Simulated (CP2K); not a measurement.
**SiNH3OF (SMILES N[SiH]([O])F) at UBLYP/SZV-MOLOPT-GTH (core potential, ngrids 4)**

Aim: the vertical doublet–quartet gap of SiNH3OF at UBLYP/SZV-MOLOPT-GTH (core potential, ngrids 4), from 2 runs. 

The calculation is run with CP2K 2026.2.

## (1) The structure to begin with

SiNH3OF has 7 atoms, charge 0, and is taken as a doublet. SMILES: `N[SiH]([O])F`. Geometry: relaxed at GFN2-xTB. This is one conformer, not always the lowest.

Bond lengths: N1–Si2 1.746 Å, Si2–O3 1.521 Å, Si2–F4 1.609 Å, N1–H5 1.007 Å, N1–H6 1.005 Å, Si2–H7 1.503 Å. Angles: N1–Si2–O3 123.6°, N1–Si2–F4 99.7°, O3–Si2–F4 122.6°, N1–Si2–H7 97.0°, O3–Si2–H7 108.1°, F4–Si2–H7 101.0°, Si2–N1–H5 121.0°, Si2–N1–H6 120.5°, H5–N1–H6 112.7°.

## (2) A single-point energy at UBLYP/SZV-MOLOPT-GTH (core potential, ngrids 4)

The input, job.inp:

```
&global
   project job
   run_type ENERGY
   print_level MEDIUM
&end global
&force_eval
   method QS
   &dft
      basis_set_file_name BASIS_MOLOPT
      potential_file_name GTH_POTENTIALS
      charge 0
      multiplicity 2
      spin_polarized T
      ! Quickstep
      &qs
         method GAPW_XC
         eps_default 1.0E-10
      &end qs
      ! real-space grids
      &mgrid
         cutoff 250
         rel_cutoff 50
         ngrids 4
      &end mgrid
      ! no periodic images
      &poisson
         periodic NONE
         poisson_solver MULTIPOLE
      &end poisson
      &scf
         scf_guess ATOMIC
         eps_scf 1.0E-06
         max_scf 30
         &ot ON
            minimizer DIIS
            preconditioner FULL_SINGLE_INVERSE
         &end ot
         &outer_scf
            eps_scf 1.0E-06
            max_scf 5
         &end outer_scf
      &end scf
      &xc
         &xc_functional BLYP
         &end xc_functional
      &end xc
      ! extra output
      &print
         &moments
            periodic F
            reference COM
            max_moment 1
         &end moments
         &mo_cubes
            nlumo 1
            nhomo -1
            write_cube F
         &end mo_cubes
         &hirshfeld OFF
         &end hirshfeld
      &end print
   &end dft
   ! structure
   &subsys
      &cell
         abc [angstrom] 9.7 10.3 9.6
         periodic NONE
      &end cell
      &coord
         N     -0.699430     0.776020    -0.069910
         Si     0.343630    -0.583630     0.263370
         O      0.842620    -0.941760     1.655040
         F     -0.301760    -1.669460    -0.733020
         H     -1.146020     0.880370    -0.966840
         H     -0.558430     1.654080     0.398180
         H      1.519390    -0.115620    -0.546810
      &end coord
      &topology
         &center_coordinates
         &end center_coordinates
      &end topology
      &kind N
         basis_set SZV-MOLOPT-GTH-q5
         potential GTH-BLYP-q5
      &end kind
      &kind Si
         basis_set SZV-MOLOPT-GTH-q4
         potential GTH-BLYP-q4
      &end kind
      &kind O
         basis_set SZV-MOLOPT-GTH-q6
         potential GTH-BLYP-q6
      &end kind
      &kind F
         basis_set SZV-MOLOPT-GTH-q7
         potential GTH-BLYP-q7
      &end kind
      &kind H
         basis_set SZV-MOLOPT-GTH-q1
         potential GTH-BLYP-q1
      &end kind
   &end subsys
&end force_eval
```

Run with:

```bash
OMP_NUM_THREADS=1 cp2k.psmp -i job.inp > job.out 2>&1
```

Output:

```text
CP2K| version string:                                       CP2K version 2026.2
 CP2K| Input file name                                                   job.inp

 GLOBAL| Basis set file name                                        BASIS_MOLOPT
 GLOBAL| Potential file name                                      GTH_POTENTIALS
 GLOBAL| Coordinate file name                                      __STD_INPUT__
 GLOBAL| Method name                                                        CP2K
 GLOBAL| Project name                                                        job
 GLOBAL| Run type                                                         ENERGY
 GLOBAL| FFT library                                                       FFTW3
 GLOBAL| Diagonalization library                                       ScaLAPACK
 GLOBAL| Global print level                                               MEDIUM
 GLOBAL| Total number of message passing processes                             1
 GLOBAL| Number of threads for this process                                    1
 GLOBAL| CPU model name                                                  UNKNOWN

 CELL| Volume [angstrom^3]:                                           959.136000
 CELL| Vector a [angstrom]:       9.700     0.000     0.000   |a| =     9.700000
 CELL| Vector b [angstrom]:       0.000    10.300     0.000   |b| =    10.300000
 CELL| Vector c [angstrom]:       0.000     0.000     9.600   |c| =     9.600000
 CELL| Angle (b,c), alpha [degree]:                                    90.000000
 CELL| Angle (a,c), beta  [degree]:                                    90.000000
 CELL| Angle (a,b), gamma [degree]:                                    90.000000
 CELL| Numerically orthorhombic:                                             YES
 CELL| Periodicity                                                          NONE

 GENERATE|  Preliminary Number of Bonds generated:                             0
 GENERATE|  Achieved consistency in connectivity generation.

 PW_GRID| Information for grid number                                          1
 PW_GRID| Cutoff [a.u.]                                                     30.0
 PW_GRID| spherical cutoff:                                                   NO
 PW_GRID|   Bounds   1              0      49                Points:          50
 PW_GRID|   Bounds   2              0      49                Points:          50
 PW_GRID|   Bounds   3              0      49                Points:          50
 PW_GRID| Volume element (a.u.^3)  0.5178E-01     Volume (a.u.^3)      6472.5706
 PW_GRID| Grid span                                                    HALFSPACE

 DFT| Spin unrestricted (spin-polarized) Kohn-Sham calculation               UKS
 DFT| Multiplicity                                                             2
 DFT| Number of spin states                                                    2
 DFT| Charge                                                                   0
 DFT| Self-interaction correction (SIC)                                       NO
 DFT| Cutoffs: density                                              1.000000E-10
 DFT|          gradient                                             1.000000E-10
 DFT|          tau                                                  1.000000E-10
 DFT|          cutoff_smoothing_range                               0.000000E+00
 DFT| XC density smoothing                                                  NONE
 DFT| XC derivatives                                                          PW

 FUNCTIONAL| BECKE88:
 FUNCTIONAL| LYP:

 QS| Method:                                                             GAPW_XC
 QS| Density plane wave grid type                        NON-SPHERICAL FULLSPACE
 QS| Number of grid levels:                                                    4
 QS| Density cutoff [a.u.]:                                                125.0
 QS| Multi grid cutoff [a.u.]: 1) grid level                               125.0
 QS|                           2) grid level                                41.7
 QS|                           3) grid level                                13.9
 QS|                           4) grid level                                 4.6
 QS| Grid level progression factor:                                          3.0
 QS| Relative density cutoff [a.u.]:                                        25.0
 QS| Interaction thresholds: eps_pgf_orb:                                1.0E-05
 QS|                         eps_filter_matrix:                          0.0E+00
 QS|                         eps_core_charge:                            1.0E-12
 QS|                         eps_rho_gspace:                             1.0E-10
 QS|                         eps_rho_rspace:                             1.0E-10
 QS|                         eps_gvg_rspace:                             1.0E-05
 QS|                         eps_ppl:                                    1.0E-02
 QS|                         eps_ppnl:                                   1.0E-07
 QS| GAPW_XC|      One center basis from orbital basis primitives
 QS| GAPW_XC|                eps_fit:                                    1.0E-04
 QS| GAPW_XC|                eps_iso:                                    1.0E-12
 QS| GAPW_XC|                eps_svd:                                    1.0E-08
 QS| GAPW_XC|atom-r-grid: quadrature:                 GC_LOG
 QS| GAPW_XC|   atom-s-grid:  max l :                                          2

 ATOMIC KIND INFORMATION

  1. Atomic kind: N                                     Number of atoms:       1

     Orbital Basis Set                                         SZV-MOLOPT-GTH-q5

[... 255 lines left out ...]
  Step     Update method      Time    Convergence         Total energy    Change
[... 3 lines left out ...]
  Decoupling Energy:                                               0.0017548011
[... 3 lines left out ...]
  Decoupling Energy:                                               0.0015387178
[... 3 lines left out ...]
  Decoupling Energy:                                               0.0016379192
[... 3 lines left out ...]
  Decoupling Energy:                                               0.0013822462
[... 3 lines left out ...]
  Decoupling Energy:                                               0.0013872667
[... 3 lines left out ...]
  Decoupling Energy:                                               0.0013338718
[... 3 lines left out ...]
  Decoupling Energy:                                               0.0012433344
[... 3 lines left out ...]
  Decoupling Energy:                                               0.0012024783
[... 3 lines left out ...]
  Decoupling Energy:                                               0.0010473088
[... 3 lines left out ...]
  Decoupling Energy:                                               0.0010859541
[... 3 lines left out ...]
  Decoupling Energy:                                               0.0011134594
[... 3 lines left out ...]
  Decoupling Energy:                                               0.0010666854
[... 3 lines left out ...]
  Decoupling Energy:                                               0.0010778897
[... 3 lines left out ...]
  Decoupling Energy:                                               0.0010672244
[... 3 lines left out ...]
  Decoupling Energy:                                               0.0010675248
[... 12 lines left out ...]
  Hartree energy:                                              60.29905393684793
[... 4 lines left out ...]
  Total energy:                                               -55.59059690951769
[... 15 lines left out ...]
  Step     Update method      Time    Convergence         Total energy    Change
[... 3 lines left out ...]
  Decoupling Energy:                                               0.0010676102
[... 3 lines left out ...]
  Decoupling Energy:                                               0.0010677691
[... 3 lines left out ...]
  Decoupling Energy:                                               0.0010678201
[... 3 lines left out ...]
  Decoupling Energy:                                               0.0010678681
[... 1 line left out ...]
  Decoupling Energy:                                               0.0010678770
     9 OT DIIS     0.80E-01    1.2     0.00000150       -55.5905975447 -2.34E-10
  Decoupling Energy:                                               0.0010678886
    10 OT DIIS     0.80E-01    1.2     0.00000091       -55.5905975450 -2.72E-10

  *** SCF run converged in    10 steps ***

  Electronic density on regular grids:        -24.9999800674        0.0000199326
  Core density on regular grids:               25.0000000011        0.0000000011
  Total charge density on r-space grids:        0.0000199338
  Total charge density g-space grids:           0.0000199338

  Overlap energy of the core charge distribution:               0.00000031643141
  Self energy of the core charge distribution:               -145.78057185181495
  Core Hamiltonian energy:                                     43.14068912193436
  Hartree energy:                                              60.29882636193299
  Exchange-correlation energy:                                -12.16123853521948

  GAPW_XC| Exc from hard and soft atomic rho1:                 -1.08830295826829

  Total energy:                                               -55.59059754500394

  outer SCF iter =    2 RMS gradient =   0.91E-06 energy =        -55.5905975450
  outer SCF loop converged in   2 iterations or   40 steps

  Integrated spin density:                                          1.0000000101
  Integrated absolute spin density:                                 1.1006871504
  Ideal and single determinant S**2 :                    0.750000       0.754170

 !-----------------------------------------------------------------------------!
                     Mulliken Population Analysis

 #  Atom  Element  Kind  Atomic population (alpha,beta) Net charge  Spin moment
       1     N        1         3.004465     2.656291    -0.660756     0.348174
       2     Si       2         1.387422     1.473710     1.138868    -0.086288
       3     O        3         3.606572     3.096554    -0.703126     0.510018
       4     F        4         3.774879     3.762686    -0.537565     0.012194
       5     H        5         0.344736     0.354403     0.300861    -0.009667
       6     H        5         0.347526     0.356819     0.295655    -0.009292
       7     H        5         0.534399     0.299538     0.166063     0.234862
 # Total charge and spin       13.000000    12.000000     0.000000     1.000000

 !-----------------------------------------------------------------------------!

 ELECTRIC/MAGNETIC MOMENTS
  Reference Point [Bohr]              8.98732263      8.57031802      8.84140081
  Charges
    Electronic=    -25.00000000    Core=    25.00000000    Total=     0.00000000
  Dipoles are based on the traditional operator.
  Dipole moment [Debye]
    X= -0.6147976E+00 Y=  0.4635568E+01 Z= -0.2592171E+01  Total=      5.3465710

  Eigenvalues of the occupied subspace spin            1
 ---------------------------------------------
      -1.03283090     -0.86907684     -0.79055183     -0.49228634
      -0.46230392     -0.40122517     -0.35783544     -0.30170605
      -0.27771734     -0.25860306     -0.23444950     -0.22571143
      -0.21590890
 Fermi Energy [eV] :   -5.875180

  Eigenvalues of the occupied subspace spin            2
 ---------------------------------------------
      -1.03210820     -0.84592121     -0.77665670     -0.48222440
      -0.45845616     -0.38764748     -0.35416778     -0.29574381
      -0.27099544     -0.24419377     -0.21617363     -0.18972446
 Fermi Energy [eV] :   -5.162665

  Using OT eigensolver for additional unoccupied orbitals spin            1
  Lowest Eigenvalues of the unoccupied subspace spin            1
 -----------------------------------------------------
 OT| Eigensolver reached convergence in 27 iterations
       0.12126077

  Using OT eigensolver for additional unoccupied orbitals spin            2
  Lowest Eigenvalues of the unoccupied subspace spin            2
 -----------------------------------------------------
 OT| Eigensolver reached convergence in 17 iterations
      -0.16532390

 HOMO - LUMO gap [eV] :    9.174853
 HOMO - LUMO gap [eV] :    0.663973

 ENERGY| Total FORCE_EVAL ( QS ) energy [hartree]            -55.590597545003945

 MEMORY| Estimated peak process memory [MiB]                                 636

 -------------------------------------------------------------------------------
 ----                             MULTIGRID INFO                            ----
 -------------------------------------------------------------------------------
 count for grid        1:          10090          cutoff [a.u.]          125.00
 count for grid        2:           3770          cutoff [a.u.]           41.67
 count for grid        3:           2380          cutoff [a.u.]           13.89
 count for grid        4:            922          cutoff [a.u.]            4.63
 total gridlevel count  :          17162

 -------------------------------------------------------------------------------
 -                                                                             -
 -                                T I M I N G                                  -
 -                                                                             -
 -------------------------------------------------------------------------------
 SUBROUTINE                       CALLS  ASD         SELF TIME        TOTAL TIME
                                MAXIMUM       AVERAGE  MAXIMUM  AVERAGE  MAXIMUM
 CP2K                                 1  1.0    0.034    0.034   50.895   50.895
 qs_energies                          1  2.0    0.000    0.000   50.647   50.647
 scf_env_do_scf                       1  3.0    0.000    0.000   50.012   50.012
 scf_env_do_scf_inner_loop           40  4.0    0.003    0.003   48.039   48.039
 qs_ks_update_qs_env                 42  5.0    0.000    0.000   37.212   37.212
 rebuild_ks_matrix                   40  6.0    0.000    0.000   37.209   37.209
 qs_ks_build_kohn_sham_matrix        40  7.0    0.005    0.005   37.209   37.209
 fft_wrap_pw1pw2                   2061 10.0    0.031    0.031   28.409   28.409
 fft_wrap_pw1pw2_130               1089 11.5    0.182    0.182   26.999   26.999
 qs_vxc_create                       40  8.0    0.001    0.001   23.009   23.009
 xc_vxc_pw_create                    40  9.0    0.357    0.357   23.008   23.008
 fft3d_s                           2062 12.0   17.324   17.324   17.335   17.335
 xc_pw_derive                       480 11.0    0.004    0.004   12.968   12.968
 xc_rho_set_and_dset_create          40 10.0    1.514    1.514   12.847   12.847
 qs_rho_update_rho_low               41  5.0    0.001    0.001   12.622   12.622
 -------------------------------------------------------------------------------

 -------------------------------------------------------------------------------
```

It took 51 s on 1 thread of Arm Neoverse V1, shared host; peak memory 0.62 GiB.

(Continued in part 2 of 2.)
